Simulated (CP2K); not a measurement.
# GePH3F (SMILES [F][GeH2][PH]), run twice

Aim: energy and gradient of GePH3F at PM3.

Program for the calculation: CP2K 2026.2.

3 further runs of the same task are left out: 1 that didn't finish, 2 set aside as unsound or not needed.

## Step 1: The structure to begin with

The species is GePH3F (6 atoms), meant as a doublet with charge 0. SMILES: `[F][GeH2][PH]`. Geometry: a GFN2-xTB relaxation, a rough one for these elements and not checked as a minimum. This is one conformer, not always the lowest.

Bond lengths: F1–Ge2 1.759 Å, Ge2–P3 2.284 Å, Ge2–H4 1.518 Å, Ge2–H5 1.518 Å, P3–H6 1.396 Å. Angles: F1–Ge2–P3 106.6°, F1–Ge2–H4 99.7°, F1–Ge2–H5 99.7°, P3–Ge2–H4 119.4°, P3–Ge2–H5 119.5°, Ge2–P3–H6 91.0°, H4–Ge2–H5 108.0°.

## Step 2: Try one

Input file run.inp:

```
&GLOBAL
    PROJECT run
    RUN_TYPE ENERGY_FORCE
    PRINT_LEVEL MEDIUM
&END GLOBAL

&FORCE_EVAL
    METHOD QS
    &DFT
        MULTIPLICITY 2
        UKS T
        # Quickstep
        &QS
            METHOD PM7
            EPS_DEFAULT 1.0E-10
            &SE
                &COULOMB
                    CUTOFF [angstrom] 50
                    RC_RANGE [angstrom] 0
                &END COULOMB
                &EXCHANGE
                    CUTOFF [angstrom] 50
                    RC_RANGE [angstrom] 0
                &END EXCHANGE
            &END SE
        &END QS
        # cluster boundary conditions
        &POISSON
            PERIODIC NONE
            POISSON_SOLVER ANALYTIC
        &END POISSON
        # SCF settings
        &SCF
            SCF_GUESS ATOMIC
            EPS_SCF 1.0E-07
            MAX_SCF 100
            ADDED_MOS 8
            &DIAGONALIZATION
                ALGORITHM STANDARD
            &END DIAGONALIZATION
            &MIXING
                METHOD DIRECT_P_MIXING
                ALPHA 0.4
            &END MIXING
        &END SCF
        &PRINT
            &MOMENTS
                PERIODIC F
                REFERENCE COM
                MAX_MOMENT 1
            &END MOMENTS
            &MO ON
                ENERGIES T
                OCCUPATION_NUMBERS T
                NDIGITS 6
                &EACH
                    QS_SCF 0
                &END EACH
                ADD_LAST NUMERIC
            &END MO
            &HIRSHFELD OFF
            &END HIRSHFELD
        &END PRINT
    &END DFT
    &SUBSYS
        &CELL
            ABC 16 14.4 15
            PERIODIC NONE
        &END CELL
        &COORD
            F     -1.973760     0.463190     0.074920
            Ge    -0.310710     0.047790    -0.319560
            P      0.826510    -0.039430     1.659720
            H     -0.545020    -1.231340    -1.101890
            H      0.000010     1.154280    -1.310490
            H      2.002970    -0.394490     0.997300
        &END COORD
        &TOPOLOGY
            &CENTER_COORDINATES
            &END CENTER_COORDINATES
        &END TOPOLOGY
    &END SUBSYS
    # extra output
    &PRINT
        &FORCES ON
        &END FORCES
    &END PRINT
&END FORCE_EVAL
```

Launch:

```
$ OMP_NUM_THREADS=1 cp2k.psmp run.inp > run.out
```

Output:

```text
*******************************************************************************
 *   ___                                                                       *
 *  /   \                                                                      *
 * [ABORT]                                                                     *
 *  \___/                    invalid value for enumeration:PM7                 *
 *    |                                                                        *
 *  O/|                                                                        *
 * /| |                                                                        *
 * / \                                     input/input_enumeration_types.F:215 *
 *******************************************************************************

 ===== Routine Calling Stack =====

            6 val_create_parsing
            5 section_vals_parse
            4 section_vals_parse
            3 section_vals_parse
            2 section_vals_parse
            1 read_input
```

Wall time 1.2 s (1 thread of Intel Xeon Platinum 8375C at 2.90GHz (Ice Lake), shared host); peak memory 0.16 GiB.

## Step 3: Reading the log

The input was rejected.

The telling line is `\___/                    invalid value for enumeration:PM7`. The fault: the keyword for the method is given a word that it doesn't take. 

## Step 4: Second attempt

Input file run.inp:

```
&GLOBAL
   PROJECT_NAME run
   RUN_TYPE ENERGY_FORCE
   PRINT_LEVEL MEDIUM
&END GLOBAL

&FORCE_EVAL
   METHOD QUICKSTEP
   &DFT
      CHARGE 0
      MULTIPLICITY 2
      UNRESTRICTED_KOHN_SHAM T
      &QS
         METHOD PM3
         EPS_DEFAULT 1.0E-10
         &SE
            &COULOMB
               CUTOFF [angstrom] 50
               RC_RANGE [angstrom] 0
            &END COULOMB
            &EXCHANGE
               CUTOFF [angstrom] 50
               RC_RANGE [angstrom] 0
            &END EXCHANGE
         &END SE
      &END QS
      &POISSON
         PERIODIC NONE
         POISSON_SOLVER ANALYTIC
      &END POISSON
      &SCF
         SCF_GUESS ATOMIC
         EPS_SCF 1.0E-07
         MAX_SCF 150
         &DIAGONALIZATION
            ALGORITHM STANDARD
         &END DIAGONALIZATION
         &MIXING
            METHOD DIRECT_P_MIXING
            ALPHA 0.4
         &END MIXING
      &END SCF
      &PRINT
         &MOMENTS
            PERIODIC F
            REFERENCE COM
            MAX_MOMENT 1
         &END MOMENTS
         &MO ON
            ENERGIES T
            OCCUPATION_NUMBERS T
            NDIGITS 6
            &EACH
               QS_SCF 0
            &END EACH
            ADD_LAST NUMERIC
         &END MO
         &HIRSHFELD OFF
         &END HIRSHFELD
      &END PRINT
   &END DFT
   &SUBSYS
      &CELL
         ABC [angstrom] 20 18.4 19
         PERIODIC NONE
      &END CELL
      &COORD
         F     -1.973760     0.463190     0.074920
         Ge    -0.310710     0.047790    -0.319560
         P      0.826510    -0.039430     1.659720
         H     -0.545020    -1.231340    -1.101890
         H      0.000010     1.154280    -1.310490
         H      2.002970    -0.394490     0.997300
      &END COORD
      &TOPOLOGY
         &CENTER_COORDINATES
         &END CENTER_COORDINATES
      &END TOPOLOGY
   &END SUBSYS
   &PRINT
      &FORCES ON
      &END FORCES
   &END PRINT
&END FORCE_EVAL
```

Launch:

```
$ OMP_NUM_THREADS=1 cp2k.psmp -i run.inp > run.out 2>&1
```

Output:

```text
CP2K| version string:                                       CP2K version 2026.2
[...]
 GLOBAL| Method name                                                        CP2K
[...]
 GLOBAL| Run type                                                   ENERGY_FORCE
[...]
                             - Atoms:                                          6
[...]
                             - Spherical basis functions:                     15
[...]
 Number of electrons:                                                         10
[...]
     1 P_Mix/Diag. 0.40E+00    0.0     0.54836174       -22.9332088526 -2.29E+01
[...]
    30 DIIS/Diag.  0.84E-07    0.0     0.00000009       -25.5109227523 -1.95E-13
  *** SCF run converged in    30 steps ***
  Core-core repulsion energy [eV]:                            642.48334504926424
  Core Hamiltonian energy [eV]:                             -1139.91630503424039
  Two-electron integral energy [eV]:                         -393.50910312487741
  Electronic energy [eV]:                                   -1336.67085659667919
  Total energy [eV]:                                         -694.18751154741483
  Atomic reference energy [eV]:                               693.46723572405938
  Heat of formation [kcal/mol]:                               -16.60995639265266
[...]
 SE_DIPOLE| Moment [Debye]         -2.74559972       0.74162793       1.11572523
 SE_DIPOLE| Derivative [a.u.]       0.00000000       0.00000000       0.00000000
 ENERGY| Total FORCE_EVAL ( QS ) energy [hartree]            -25.510922752286234
 FORCES| Atomic forces [hartree/bohr]
 FORCES|   Atom     x               y               z               |f|
 FORCES|      1  6.06008435E-04  1.12308119E-04  3.06220824E-03   3.12361628E-03
 FORCES|      2 -2.90708883E-02  6.32570669E-03 -3.77278541E-03   2.99894152E-02
 FORCES|      3  1.36740809E-02 -4.39052423E-03 -1.13896062E-02   1.83297660E-02
 FORCES|      4  1.02580588E-02 -1.29314958E-03  1.63712601E-03   1.04680556E-02
 FORCES|      5  9.94989972E-03 -2.97815751E-03  1.74444959E-03   1.05315256E-02
 FORCES|      6 -5.41715957E-03  2.22381650E-03  8.71860780E-03   1.05026235E-02
 FORCES| Sum    -1.24900090E-16 -1.24900090E-16  1.00613962E-16
 FORCES| Total atomic force                                       2.03281171E-16
[...]
```

Wall time 1.4 s (1 thread of Intel Xeon Platinum 8375C at 2.90GHz (Ice Lake), shared host); peak memory 0.18 GiB.

## Step 5: What came out

At PM3:

| quantity | value |
| --- | --- |
| total energy | -25.51092 Eh |
| dipole moment | 3.06 D |
| HOMO energy (highest over α and β) | -8.94 eV |
| heat of formation at this unrelaxed shape | -16.6 kcal/mol |
| largest force on an atom | 1.542 eV/Å |

**Reading.** The largest force is 1.54 eV/Å: the shape isn't a stationary point for this species at this level.
